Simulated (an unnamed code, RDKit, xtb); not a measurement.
# C4H8ClGeN: ranking a sample of isomers, part 2 of 2

Which of a sample of isomers of C4H8ClGeN is the most stable in the gas at 298.15 K, and what are its properties? The sample is small against all isomers, and the most stable one of this formula need not be in it.

xtb, the unnamed code and PySCF; isolated molecules. The steps go on from the part before.

### Step 10. c642a at MP2/def2-TZVPP

Contents of input.yaml:

```yaml
crystal:
  periodic: [false, false, false]
  atoms:
    - {symbol: C, position_ang: [0.859279, -1.661280, 1.672197]}
    - {symbol: C, position_ang: [1.081435, -2.474922, 0.481241]}
    - {symbol: C, position_ang: [1.044622, -1.650308, -0.818760]}
    - {symbol: C, position_ang: [2.095590, -0.543888, -0.859030]}
    - {symbol: Cl, position_ang: [-0.002436, 1.243804, -2.699925]}
    - {symbol: Ge, position_ang: [2.038614, 0.515858, -2.498305]}
    - {symbol: "N", position_ang: [0.690851, -0.982963, 2.601580]}
    - {symbol: H, position_ang: [2.057330, -2.980413, 0.589848]}
    - {symbol: H, position_ang: [0.315413, -3.268469, 0.454403]}
    - {symbol: H, position_ang: [1.185727, -2.351293, -1.659576]}
    - {symbol: H, position_ang: [0.039804, -1.212479, -0.941339]}
    - {symbol: H, position_ang: [3.116589, -0.959541, -0.772355]}
    - {symbol: H, position_ang: [1.960403, 0.151139, -0.012041]}
    - {symbol: H, position_ang: [2.320818, -0.335539, -3.745547]}
    - {symbol: H, position_ang: [2.955177, 1.743295, -2.433832]}
basis:
  gaussian:
    orbitals: def2-TZVPP
correlation:
  method: mp2
  frozen_orbitals: {H: 0, Cl: 5, Ge: 9, C: 1, "N": 1}
```

Run with:

```
$ dft run input.yaml --threads 4 --pin off --max-ram 7830MiB --events-out events.jsonl --progress --plain --runs-dir runs
```

Standard output:

```text
Warning: RAYON_NUM_THREADS=4 ignored (pool sized by the plan → 4); use --threads N
Functional definition: HF
  name "HF"
  exchange = exact_x
  correlation = 0
2138 factors; integrals over basis functions are off by at most 1.1e-3 eV
mean field evaluation 1: about -74705.6555 eV, gradient 4.2e1 eV
mean field evaluation 2: about -74706.0152 eV, gradient 4.2e1 eV
mean field evaluation 4: about -74710.8940 eV, gradient 6.8e0 eV
mean field evaluation 8: about -74711.0389 eV, gradient 5.5e-1 eV
mean field evaluation 16: about -74711.0399 eV, gradient 1.7e-6 eV
mean field -74711.03986519 eV, -2745.5800740840 hartree, gradient 1.7e-6 eV, S^2 0.000000; 0 other end points of the search recorded, 0 dependent functions left out
19 core orbitals not correlated: weight in the atoms' cores, before any rotation towards them, 1.000 or more for the frozen orbitals, at most 0.000 for the correlated occupied ones
reference -74711.03986519 eV, -2745.5800740840 hartree; 25, 25 occupied and 313, 313 virtual orbitals, 2138 factors
second order -35.40907198 eV of doubles, -0.00000000 eV of singles
Total energy: -74746.44893716 eV, -2746.8813334780 hartree
```

Wall time 13 s (4 threads of Arm Neoverse V1, shared host); peak memory 1.4 GiB.

### Step 11. c290a at CCSD(T)/def2-SVP

Contents of input.yaml:

```yaml
crystal:
  periodic: [false, false, false]
  atoms:
    - {symbol: C, position_ang: [4.709142, -1.140477, -0.005842]}
    - {symbol: C, position_ang: [3.305289, -0.925753, -0.302710]}
    - {symbol: C, position_ang: [2.121274, -0.734622, -0.548034]}
    - {symbol: C, position_ang: [-0.838574, -1.726603, -0.007693]}
    - {symbol: Cl, position_ang: [-0.212629, 1.543684, -0.381331]}
    - {symbol: Ge, position_ang: [0.288288, -0.487845, -0.968432]}
    - {symbol: "N", position_ang: [-0.092754, -0.545162, -2.758248]}
    - {symbol: H, position_ang: [5.090776, -0.361291, 0.673801]}
    - {symbol: H, position_ang: [4.869189, -2.117210, 0.478901]}
    - {symbol: H, position_ang: [5.319242, -1.114798, -0.923326]}
    - {symbol: H, position_ang: [-0.655659, -1.638425, 1.072504]}
    - {symbol: H, position_ang: [-0.617473, -2.758925, -0.319830]}
    - {symbol: H, position_ang: [-1.893492, -1.502205, -0.219892]}
    - {symbol: H, position_ang: [0.393040, 0.180671, -3.284997]}
    - {symbol: H, position_ang: [0.139044, -1.443102, -3.184111]}
basis:
  gaussian:
    orbitals: def2-SVP
correlation:
  method: ccsd_t
  frozen_orbitals: {H: 0, Cl: 5, Ge: 9, C: 1, "N": 1}
```

Run with:

```
$ dft run input.yaml --threads 4 --pin off --max-ram 7830MiB --events-out events.jsonl --progress --plain --runs-dir runs
```

Standard output, shortened:

```text
Warning: RAYON_NUM_THREADS=4 ignored (pool sized by the plan → 4); use --threads N
[... 2 set-up lines as earlier in the session ...]
[...]
1620 factors; integrals over basis functions are off by at most 1.6e-3 eV
[...]
mean field -74692.80278051 eV, -2744.9098735837 hartree, gradient 8.9e-7 eV, S^2 0.000000; 0 other end points of the search recorded, 0 dependent functions left out
19 core orbitals not correlated: weight in the atoms' cores, before any rotation towards them, 1.000 or more for the frozen orbitals, at most 0.000 for the correlated occupied ones
reference -74692.80278051 eV, -2744.9098735837 hartree; 25, 25 occupied and 116, 116 virtual orbitals, 1620 factors
second order -28.93911491 eV of doubles, -0.00000000 eV of singles
cycle   1  -29.41038632 eV  change   -4.7e-1 eV  update   1.2e-1
[...]
cycle   9  -30.38065844 eV  change    1.7e-6 eV  update   2.6e-5
perturbative correction -1.00670663 eV, -0.0369957864 hartree
Total energy: -74724.19014558 eV, -2746.0633379749 hartree
```

Wall time 59 s (4 threads of Arm Neoverse V1, shared host); peak memory 1.6 GiB.

For c963a the log finds that unrestricted Hartree-Fock orbitals lie lower, a sign to watch the closed-shell reference there.

### Step 12. Free energies and the winner

Energies in kcal/mol from c642a; G adds the thermal terms to the CCSD(T)/def2-SVP + MP2/def2-TZVPP - MP2/def2-SVP energy. The columns left of the relaxed level are at the tight-binding geometries.

```csv
label,SMILES,spin,GFN2-xTB,HF/STO-3G,r2SCAN-D4/def2-SVP,"r2SCAN-D4/def2-SVP, relaxed",HF/def2-SVP,MP2/def2-SVP,CCSD(T)/def2-SVP + MP2/def2-TZVPP - MP2/def2-SVP,G,share at equilibrium,T1
c642a,N#CCC[CH2][GeH2][Cl],singlet,0.0,0.0,0.0,0.0,0.0,0.0,0.0,0.0,62.4 %,0.010
c290a,CC#[C][Ge@]([CH3])([NH2])[Cl],singlet,13.9,15.9,5.3,5.8,7.4,9.5,1.3,0.3,37.6 %,0.010
c963a,[NH2][Ge@@H]1[CH2]C=C(Cl)[CH2]1,singlet,21.3,28.6,13.6,15.0,30.2,24.1,15.7,17.6,< 0.1 %,0.010
```

Lowest found: c642a, `N#CCC[CH2][GeH2][Cl]`, a singlet. Bond lengths: C1–C2 1.459 Å, C2–C3 1.540 Å, C3–C4 1.527 Å, C4–Ge6 1.953 Å, Cl5–Ge6 2.176 Å, C1–N7 1.163 Å, C2–H8 1.104 Å, C2–H9 1.103 Å, C3–H10 1.104 Å, C3–H11 1.103 Å, C4–H12 1.106 Å, C4–H13 1.104 Å, Ge6–H14 1.536 Å, Ge6–H15 1.533 Å. Some angles: C1–C2–C3 112.8°, C2–C1–N7 178.2°, C2–C3–C4 113.2°, C3–C4–Ge6 113.3°, C4–Ge6–Cl5 106.7°, C1–C2–H8 108.0°, C1–C2–H9 108.4°, C3–C2–H8 110.4°, C3–C2–H9 110.4°, C2–C3–H10 107.5°.

```xyz
15

C     0.8593   -1.6613    1.6722
C     1.0814   -2.4749    0.4812
C     1.0446   -1.6503   -0.8188
C     2.0956   -0.5439   -0.8590
Cl   -0.0024    1.2438   -2.6999
Ge    2.0386    0.5159   -2.4983
N     0.6909   -0.9830    2.6016
H     2.0573   -2.9804    0.5898
H     0.3154   -3.2685    0.4544
H     1.1857   -2.3513   -1.6596
H     0.0398   -1.2125   -0.9413
H     3.1166   -0.9595   -0.7724
H     1.9604    0.1511   -0.0120
H     2.3208   -0.3355   -3.7455
H     2.9552    1.7433   -2.4338
```

### Step 13. Outcome

The summary covers parts 1 to 2.

```
                                 quantity                                                                    value
                   lowest structure found                                            N#CCC[CH2][GeH2][Cl], singlet
                            next finalist         CC#[C][Ge@]([CH3])([NH2])[Cl], singlet, 0.3 kcal/mol higher in G
share at equilibrium, among the finalists                                                                   62.4 %
                                   funnel  29 starts, 29 minima at GFN2-xTB, 7 screening runs, 3 relaxed, 3 ranked
```

The search ends on `N#CCC[CH2][GeH2][Cl]`. Its margin of 0.3 kcal/mol is inside the likely error of CCSD(T)/def2-SVP + MP2/def2-TZVPP - MP2/def2-SVP with harmonic terms (about 1.5 kcal/mol), so the order of the first two is not settled. GFN2-xTB, HF/STO-3G, r2SCAN-D4/def2-SVP, r2SCAN-D4/def2-SVP, relaxed, HF/def2-SVP and MP2/def2-SVP already put its bonding pattern lowest among the structures in one piece. 2 minima inside the window were never screened. The search is not exhaustive (a finite list of starts, one conformer a finalist), so a lower isomer can't be ruled out. Only 9 drawn patterns were tried, so whole families of isomers are missing, and the result ranks this sample alone.
